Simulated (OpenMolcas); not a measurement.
# Pd³⁺ among point charges: CASSCF and CASPT2 levels and susceptibility

How does a field of 6 point charges split the states of Pd³⁺, and what χT follows?

Method: state-averaged CASSCF and CASPT2, spin-orbit coupling by RASSI with atomic mean-field integrals. Code: OpenMolcas 26.06.

## 1. Starting point

```
Species                           : Pd³⁺ (palladium, Z = 46, 43 electrons)
Basis                             : ANO-RCC-VDZP [6s5p3d1f], 43 functions
Scalar Hamiltonian                : DKH2, point nucleus
Inactive shells                   : 1s 2s 2p 3s 3p 3d 4s 4p
Active space                      : 7 electrons in 5 orbitals (4d)
Some configurations of this space : 4d⁷
Orbitals                          : optimised for each spin and parity, averaged over all roots
```

Outer shells as boxes (Hund's rule):

4d7
```
4d [↑↓][↑↓][↑ ][↑ ][↑ ]
```

The ion sits among 6 point charges of -1.7 e arranged as a tetragonal octahedron (D4h), 2.23 Å from the ion, with the axial distance 2.609 Å.

The work runs as a chain of OpenMolcas steps in one folder; each step below is one input file. Labels, J, g values, rates, χT and fits are worked out afterwards by a script from the matrices that RASSI stores. The input lists half of the charges; inversion (Group=XYZ) makes the rest.

## 2. One- and two-electron integrals

a.inp reads:

```
&GATEWAY
Coord
1

Pd 0.0 0.0 0.0
Basis=ANO-RCC-VDZP
Group=XYZ
NoMove
AngMom=0.0 0.0 0.0
AMFI
XField
3 Angstrom 0
2.230000 0.000000 0.000000 -1.700000
0.000000 2.230000 0.000000 -1.700000
0.000000 0.000000 2.609100 -1.700000
&SEWARD
```

Run with:

```
$ OMP_NUM_THREADS=1 MOLCAS_MEM=1689 MOLCAS_PROJECT=a pymolcas a.inp > a.log
```

Log:

```text
Basis set label: PD.ANO-RCC...6S5P3D1F.

      Electronic valence basis set:
      ------------------
      Associated Effective Charge  46.000000 au
      Associated Actual Charge     46.000000 au
      Nuclear Model: Point charge

      Shell  nPrim  nBasis  Cartesian Spherical Contaminant
         s      21       6        X
         p      18       5        X
         d      13       3                 X
         f       6       1                 X
                  Relativistic Douglas-Kroll-Hess integrals:
                    - DKH order of Hamiltonian: 2
                    - DKH order of Properties : 0
                  Atomic mean-field integrals
```

## 3. CASSCF: quartets of even parity, 10 roots

a.inp reads:

```
&RASSCF
FileOrb=start.orb
Symmetry=1
Spin=4
nActEl=7 0 0
Inactive=9 9
Ras2=5 0
CIRoot=10 10 1
SDav=10
CIMx=300
Iter=120 100
PrWF=0.3
OrbListing=Nothing
MaxOrb=0
>>> COPY $Project.JobIph JOB001
```

start.orb holds the contracted functions of the basis, ordered by shell, or the orbitals of the step before.

Log:

```text
Wave function specifications:
      -----------------------------

      Number of closed shell electrons          36
      Number of electrons in active shells       7
      Max number of holes in RAS1 space          0
      Max nr of electrons in RAS3 space          0
      Number of inactive orbitals               18
      Number of active orbitals                  5
      Number of secondary orbitals              20
      Spin quantum number                      1.5
      State symmetry                             1
Orbital specifications:
      -----------------------

      Symmetry species                           1   2
                                                ag  au
      Frozen orbitals                            0   0
      Inactive orbitals                          9   9
      Active orbitals                            5   0
      RAS1 orbitals                              0   0
      RAS2 orbitals                              5   0
      RAS3 orbitals                              0   0
      Secondary orbitals                         7  13
      Deleted orbitals                           0   0
      Number of basis functions                 21  22
      Number of CSFs                            10
      Number of root(s) required                10
      Iter CI   SX   CI       RASSCF       Energy    max ROT     max BLB   max BLB  Level Ln srch  Step   QN
          iter iter root      energy       change     param      element    value   shift minimum  type update
 Nr of preliminary CI iterations:   1
      Total energies have been shifted. Add                -5000.00 au
        1   1    7    0   -46.27884773    0.00E+00   1.92E-01*  14  21 1  5.88E-01*  0.00   0.00    SX    NO
        2   1    8    0   -46.72409492   -4.45E-01*  2.86E-02    9  15 2  2.15E-01*  0.16   0.00    SX    NO
        3   1    7    0   -46.74615882   -2.21E-02*  1.72E-02   14  21 1  4.06E-02*  0.09   0.00    SX    NO
        4   1    6    0   -46.74848570   -2.33E-03*  6.57E-03    9  15 2  2.08E-02*  0.12   0.00    SX    NO
        5   1    6    0   -46.74890010   -4.14E-04*  1.97E-03    8  14 2 -7.85E-03*  0.10   0.71    QN   YES
        6   1    5    0   -46.74898628   -8.62E-05*  2.06E-04   12  15 1 -2.24E-04*  0.11   1.01    QN   YES
        7   1    5    0   -46.74898641   -1.32E-07* -9.39E-05   12  15 1 -7.21E-05   0.11   1.39    QN   YES
        8   1    4    0   -46.74898642   -1.30E-08*  2.38E-06    7  10 2  5.30E-06   0.11   1.01    QN   YES
        9   1    3    0   -46.74898642   -5.18E-11   4.86E-07    8  11 2  1.15E-06   0.11   1.11    QN   YES
      Convergence after  9 iterations
       10   1    3    0   -46.74898642   -1.82E-12   4.86E-07   11  18 1  3.00E-08   0.11   1.11    QN   YES
      Natural orbitals and occupation numbers for root  1
      sym 1:   1.080549   1.919451   1.000000   1.919451   1.080549
      Natural orbitals and occupation numbers for root  2
      sym 1:   1.000000   1.076387   1.076387   1.923613   1.923613
      Natural orbitals and occupation numbers for root  3
      sym 1:   1.923613   1.923613   1.000000   1.076387   1.076387
::    RASSCF root number  1 Total energy:  -5046.78400941
::    RASSCF root number  2 Total energy:  -5046.77860730
::    RASSCF root number  3 Total energy:  -5046.77860730
::    RASSCF root number  4 Total energy:  -5046.76945187
::    RASSCF root number  5 Total energy:  -5046.76462863
::    RASSCF root number  6 Total energy:  -5046.76462863
::    RASSCF root number  7 Total energy:  -5046.75087176
::    RASSCF root number  8 Total energy:  -5046.70721419
::    RASSCF root number  9 Total energy:  -5046.70721419
::    RASSCF root number 10 Total energy:  -5046.68463096
```

## 4. CASSCF: doublets of even parity, 40 roots

a.inp reads:

```
&RASSCF
FileOrb=start.orb
Symmetry=1
Spin=2
nActEl=7 0 0
Inactive=9 9
Ras2=5 0
CIRoot=40 40 1
SDav=40
CIMx=300
Iter=120 100
PrWF=0.3
OrbListing=Nothing
MaxOrb=0
>>> COPY $Project.JobIph JOB002
```

Log:

```text
Wave function specifications:
      -----------------------------

      Number of closed shell electrons          36
      Number of electrons in active shells       7
      Max number of holes in RAS1 space          0
      Max nr of electrons in RAS3 space          0
      Number of inactive orbitals               18
      Number of active orbitals                  5
      Number of secondary orbitals              20
      Spin quantum number                      0.5
      State symmetry                             1
Orbital specifications:
      -----------------------

      Symmetry species                           1   2
                                                ag  au
      Frozen orbitals                            0   0
      Inactive orbitals                          9   9
      Active orbitals                            5   0
      RAS1 orbitals                              0   0
      RAS2 orbitals                              5   0
      RAS3 orbitals                              0   0
      Secondary orbitals                         7  13
      Deleted orbitals                           0   0
      Number of basis functions                 21  22
      Number of CSFs                            40
      Number of root(s) required                40
      Iter CI   SX   CI       RASSCF       Energy    max ROT     max BLB   max BLB  Level Ln srch  Step   QN
          iter iter root      energy       change     param      element    value   shift minimum  type update
 Nr of preliminary CI iterations:   1
      Total energies have been shifted. Add                -5000.00 au
        1   1    5    0   -46.64611560    0.00E+00  -4.57E-03   13  20 1 -9.57E-03*  0.10   0.00    SX    NO
        2   1    6    0   -46.64630756   -1.92E-04*  1.16E-03    8  14 2 -5.30E-03*  0.09   0.00    SX    NO
        3   1    5    0   -46.64632778   -2.02E-05*  6.34E-04    8  14 2  1.58E-03*  0.09   0.00    SX    NO
        4   1    6    0   -46.64633127   -3.49E-06*  2.54E-04    9  13 2 -7.95E-04*  0.09   0.00    SX    NO
        5   1    5    0   -46.64633192   -6.49E-07*  7.96E-05    9  13 2  3.30E-04*  0.09   0.70    QN   YES
        6   1    4    0   -46.64633207   -1.52E-07*  2.59E-06    8  11 2  4.09E-06   0.09   1.00    QN   YES
        7   1    3    0   -46.64633207   -3.18E-11   1.24E-06    9  10 2  9.44E-07   0.09   2.50    QN   YES
      Convergence after  7 iterations
        8   1    3    0   -46.64633207   -4.55E-12   1.24E-06    7  12 2 -1.68E-07   0.09   2.50    QN   YES
      Natural orbitals and occupation numbers for root  1
      sym 1:   0.262272   1.902894   1.053513   1.902894   1.878427
      Natural orbitals and occupation numbers for root  2
      sym 1:   1.047175   1.843418   1.156568   1.843418   1.109421
      Natural orbitals and occupation numbers for root  3
      sym 1:   1.702084   1.801643   0.509668   1.149110   1.837494
::    RASSCF root number  1 Total energy:  -5046.71696729
::    RASSCF root number  2 Total energy:  -5046.70788774
::    RASSCF root number  3 Total energy:  -5046.70566119
::    RASSCF root number  4 Total energy:  -5046.70566119
::    RASSCF root number  5 Total energy:  -5046.70266048
::    RASSCF root number  6 Total energy:  -5046.70078439
::    RASSCF root number  7 Total energy:  -5046.69856828
::    RASSCF root number  8 Total energy:  -5046.69856828
::    RASSCF root number  9 Total energy:  -5046.69469328
::    RASSCF root number 10 Total energy:  -5046.68904355
::    RASSCF root number 11 Total energy:  -5046.68904355
::    RASSCF root number 12 Total energy:  -5046.68499844
::    RASSCF root number 13 Total energy:  -5046.67730173
::    RASSCF root number 14 Total energy:  -5046.67649256
::    RASSCF root number 15 Total energy:  -5046.67649256
::    RASSCF root number 16 Total energy:  -5046.67322388
::    RASSCF root number 17 Total energy:  -5046.67136270
::    RASSCF root number 18 Total energy:  -5046.67136270
::    RASSCF root number 19 Total energy:  -5046.67093965
::    RASSCF root number 20 Total energy:  -5046.66910282
::    RASSCF root number 21 Total energy:  -5046.66560731
::    RASSCF root number 22 Total energy:  -5046.66560731
::    RASSCF root number 23 Total energy:  -5046.66387061
::    RASSCF root number 24 Total energy:  -5046.66034235
::    RASSCF root number 25 Total energy:  -5046.65950743
::    RASSCF root number 26 Total energy:  -5046.65939178
::    RASSCF root number 27 Total energy:  -5046.65939178
::    RASSCF root number 28 Total energy:  -5046.65874630
::    RASSCF root number 29 Total energy:  -5046.61116387
::    RASSCF root number 30 Total energy:  -5046.61116387
```

## 5. State interaction with spin-orbit coupling

a.inp reads:

```
&RASSI
NrOfJobIphs=2 10 40
1 2 3 4 5 6 7 8 9 10
1 2 3 4 5 6 7 8 9 10 11 12 13 14 15 16 17 18 19 20 21 22 23 24 25 26 27
28 29 30 31 32 33 34 35 36 37 38 39 40
IphNames
JOB001
JOB002
EJob
SpinOrbit
DIPRint=1.0
SOCoupling=1000.0
Subsets=2
Property=9
'ANGMOM' 1 'ANGMOM' 2 'ANGMOM' 3 'MLTPL  1' 1 'MLTPL  1' 2 'MLTPL  1' 3
'AMFI' 1 'AMFI' 2 'AMFI' 3
SOProperty=3
'ANGMOM' 1 'ANGMOM' 2 'ANGMOM' 3
```

Run with:

```
$ OMP_NUM_THREADS=1 MOLCAS_MEM=1689 MOLCAS_PROJECT=a pymolcas a.inp > a.log
```

Log:

```text
SPIN-FREE ENERGIES:
  (Shifted by EMIN (a.u.) =      -5046.7840094085)

 SF State       Relative EMIN(au)   Rel lowest level(eV)    D:o, cm**(-1)      L_eff

     1             0.0000000000        0.0000000000              0.0000         3.0
     2             0.0054021045        0.1469987534           1185.6249         3.0
     3             0.0054021045        0.1469987534           1185.6249         3.0
     4             0.0145575378        0.3961307852           3195.0103         3.0
     5             0.0193807769        0.5273778070           4253.5889         3.0
     6             0.0193807769        0.5273778070           4253.5889         3.0
     7             0.0331376449        0.9017212538           7272.8724         3.0
    11             0.0670421202        1.8243090273          14714.0446         4.0
    12             0.0761216664        2.0713760648          16706.7747         4.2
     8             0.0767952203        2.0897044007          16854.6027         1.1
     9             0.0767952203        2.0897044007          16854.6027         1.1
    13             0.0783482206        2.1319636920          17195.4468         4.0
    14             0.0783482206        2.1319636920          17195.4468         4.0
    15             0.0813489236        2.2136169808          17854.0250         4.0
    16             0.0832250167        2.2646680760          18265.7799         4.0
    17             0.0854411246        2.3249714432          18752.1593         4.1
    18             0.0854411246        2.3249714432          18752.1593         4.1
    19             0.0893161268        2.4304156241          19602.6240         4.0
    20             0.0949658625        2.5841527644          20842.5977         4.2
    21             0.0949658625        2.5841527644          20842.5977         4.2
    22             0.0990109646        2.6942256013          21730.3950         2.3
    10             0.0993784490        2.7042253614          21811.0485         1.1
    23             0.1067076749        2.9036637581          23419.6276         4.7
    24             0.1075168507        2.9256825533          23597.2212         3.9
    25             0.1075168507        2.9256825533          23597.2212         3.9
    26             0.1107855303        3.0146278557          24314.6134         4.5
    27             0.1126467044        3.0652729840          24723.0939         4.3
    28             0.1126467044        3.0652729840          24723.0939         4.3
    29             0.1130697605        3.0767849246          24815.9440         4.8
    30             0.1149065866        3.1267675092          25219.0807         4.5
    31             0.1184020979        3.2218852171          25986.2568         3.9
    32             0.1184020979        3.2218852171          25986.2568         3.9
    33             0.1201387964        3.2691431915          26367.4180         2.8
    34             0.1236670586        3.3651520966          27141.7821         2.4
    35             0.1245019759        3.3878713553          27325.0253         2.9
    36             0.1246176236        3.3910182896          27350.4070         3.2
    37             0.1246176236        3.3910182896          27350.4070         3.2
    38             0.1252631089        3.4085828394          27492.0747         4.5
    39             0.1728455389        4.7033667188          37935.2109         3.0
    40             0.1728455389        4.7033667188          37935.2109         3.0
Eigenvalues of complex Hamiltonian:
   -----------------------------------
  (Shifted by EMIN (a.u.) =      -5046.7840094085)

 SO State       Relative EMIN(au)   Rel lowest level(eV)    D:o, cm**(-1)     J-value

     1            -0.0103489705        0.0000000000              0.0000         4.3
     2            -0.0103489705        0.0000000000              0.0000         4.3
     3            -0.0079507857        0.0652579316            526.3407         4.1
     4            -0.0079507857        0.0652579316            526.3407         4.1
     5            -0.0016370168        0.2370643366           1912.0528         2.1
     6            -0.0016370168        0.2370643366           1912.0528         2.1
     7            -0.0015463180        0.2395323769           1931.9589         3.6
     8            -0.0015463180        0.2395323769           1931.9589         3.6
     9             0.0019651511        0.3350843187           2702.6373         2.9
    10             0.0019651511        0.3350843187           2702.6373         2.9
    11             0.0065086548        0.4587193524           3699.8211         2.8
    12             0.0065086548        0.4587193524           3699.8211         2.8
    13             0.0127424473        0.6283494884           5067.9804         2.6
    14             0.0127424473        0.6283494884           5067.9804         2.6
    15             0.0160735083        0.7189922760           5799.0638         2.3
    16             0.0160735083        0.7189922760           5799.0638         2.3
    17             0.0165984372        0.7332763185           5914.2724         2.7
    18             0.0165984372        0.7332763185           5914.2724         2.7
    19             0.0191346763        0.8022909008           6470.9125         2.2
    20             0.0191346763        0.8022909008           6470.9125         2.2
    21             0.0197665495        0.8194850449           6609.5926         2.2
    22             0.0197665495        0.8194850449           6609.5926         2.2
    23             0.0255385824        0.9765500628           7876.4074         1.9
    24             0.0255385824        0.9765500628           7876.4074         1.9
    25             0.0363681117        1.2712365683          10253.2144         2.1
    26             0.0363681117        1.2712365683          10253.2144         2.1
    27             0.0370815923        1.2906513638          10409.8053         1.6
    28             0.0370815923        1.2906513638          10409.8053         1.6
    29             0.0627710009        1.9896957827          16047.9788         3.0
    30             0.0627710009        1.9896957827          16047.9788         3.0
    31             0.0700885759        2.1888171429          17654.0008         2.4
    32             0.0700885759        2.1888171429          17654.0008         2.4
    33             0.0704106673        2.1975816955          17724.6917         2.2
    34             0.0704106673        2.1975816955          17724.6917         2.2
    35             0.0709940470        2.2134562680          17852.7288         1.7
    36             0.0709940470        2.2134562680          17852.7288         1.7
    37             0.0713865152        2.2241358695          17938.8656         2.1
    38             0.0713865152        2.2241358695          17938.8656         2.1
    39             0.0727814811        2.2620948280          18245.0252         3.1
    40             0.0727814811        2.2620948280          18245.0252         3.1
    41             0.0760949371        2.3522585565          18972.2447         1.8
Weights of the five most important spin-orbit-free states for each spin-orbit state.

 SO State  Total energy (au)           Spin-free states, spin, and weights
 -------------------------------------------------------------------------------------------------------
    1        -0.010349       1 1.5  0.6055    3 1.5  0.1721    2 1.5  0.1721    4 1.5  0.0158   19 0.5  0.0092
    2        -0.010349       1 1.5  0.6055    3 1.5  0.1721    2 1.5  0.1721    4 1.5  0.0158   19 0.5  0.0092
    3        -0.007951       1 1.5  0.4985    2 1.5  0.1914    3 1.5  0.1914    4 1.5  0.0667    5 1.5  0.0160
    4        -0.007951       1 1.5  0.4985    2 1.5  0.1914    3 1.5  0.1914    4 1.5  0.0667    5 1.5  0.0160
    5        -0.001637       2 1.5  0.3327    3 1.5  0.3327    6 1.5  0.1362    5 1.5  0.1362    4 1.5  0.0251
    6        -0.001637       2 1.5  0.3327    3 1.5  0.3327    6 1.5  0.1362    5 1.5  0.1362    4 1.5  0.0251
    7        -0.001546       3 1.5  0.2995    2 1.5  0.2995    4 1.5  0.1647    1 1.5  0.1036    5 1.5  0.0414
    8        -0.001546       3 1.5  0.2995    2 1.5  0.2995    4 1.5  0.1647    1 1.5  0.1036    5 1.5  0.0414
    9         0.001965       4 1.5  0.2539    2 1.5  0.1574    3 1.5  0.1574    1 1.5  0.1477    6 1.5  0.1083
   10         0.001965       4 1.5  0.2539    2 1.5  0.1574    3 1.5  0.1574    1 1.5  0.1477    6 1.5  0.1083
   11         0.006509       1 1.5  0.3357    3 1.5  0.2651    2 1.5  0.2651    4 1.5  0.0815    5 1.5  0.0161
   12         0.006509       1 1.5  0.3357    3 1.5  0.2651    2 1.5  0.2651    4 1.5  0.0815    5 1.5  0.0161
```

These steps: 11 s of run time, 1 thread, shared host.

States without spin-orbit coupling:

| state | degeneracy | E (cm-1) | free-ion L (%) |
| --- | --- | --- | --- |
| 4A2 | 1 | 0 | F (97) |
| 4E | 2 | 1186 | F (100) |
| 4B2 | 1 | 3195 | F (100) |
| 4E | 2 | 4254 | F (98) |
| 4B1 | 1 | 7273 | F (100) |
| 2A1 | 1 | 14714 | G (64) |
| 2A2 | 1 | 16707 | G (78) |
| 4E | 2 | 16855 | P (98) |
| 2E | 2 | 17195 | G (77) |
| 2B1 | 1 | 17854 | G (81) |
| 2B2 | 1 | 18266 | G (95) |
| 2E | 2 | 18752 | G (86) |
| 2A1 | 1 | 19603 | G (98) |
| 2E | 2 | 20843 | H (63) |
| 2A2 | 1 | 21730 | P (78) |
| 4A2 | 1 | 21811 | P (97) |
| 2A2 | 1 | 23420 | H (78) |
| 2E | 2 | 23597 | H (57) |
| 2A1 | 1 | 24315 | H (72) |
| 2E | 2 | 24723 | H (65) |
| 2B1 | 1 | 24816 | H (86) |
| 2B2 | 1 | 25219 | H (76) |
| 2E | 2 | 25986 | H (51) |
| 2A1 | 1 | 26367 | D (69) |

With spin-orbit coupling:

```tsv
E (cm-1)	Degeneracy	Label	2S+1	g
0.0	2	E1/2	4	1.67 6.38 6.38
526.3	2	E3/2	4	2.35 2.35 4.14
1912	2	E1/2	4	2.33 2.33 8.84
1932	2	E3/2	4	1.09 1.09 5.37
2703	2	E1/2	4	1.76 1.76 4.32
3700	2	E3/2	4	1.19 1.19 1.43
5068	2	E1/2	4	2.34 2.34 3.29
5799	2	E1/2	4	2.19 2.19 4.06
5914	2	E3/2	4	1.56 1.56 2.32
6471	2	E1/2	4	2.43 2.85 2.85
6610	2	E3/2	4	1.49 1.49 1.68
7876	2	E3/2	4	1.21 2.69 2.69
10253	2	E1/2	4	0.14 0.14 3.21
10410	2	E3/2	4	0.97 2.11 2.11
16048	2	E1/2	2	0.90 3.52 3.52
17654	2	E3/2	4	0.04 0.04 1.73
17725	2	E1/2	2	0.04 3.11 3.11
17853	2	E3/2	4	2.48 2.48 5.38
17939	2	E1/2	2	3.09 3.09 3.26
18245	2	E3/2	2	0.89 0.89 2.35
18972	2	E1/2	4	2.38 3.48 3.48
19511	2	E3/2	2	0.85 3.80 3.80
20417	2	E1/2	2	0.25 2.56 2.56
20492	2	E1/2	2	0.73 0.73 2.47
```

The table of states holds 24 of 37 computed; the rest, higher up, is left out. Principal g values are given for doublets only; a zero marks a field direction without first-order Zeeman splitting.

Powder χT (cm³ K/mol): 2.65 at 2 K, 2.67 at 5 K, 2.70 at 10 K, 2.76 at 20 K, 2.95 at 50 K, 3.27 at 100 K, 3.57 at 150 K, 3.82 at 200 K, 4.02 at 250 K, 4.17 at 300 K.

(Continued in part 2 of 2.)

Of two timed runs behind this, the shorter took 3.6 s of wall time and the longer 11 s, on one thread (processor not recorded).
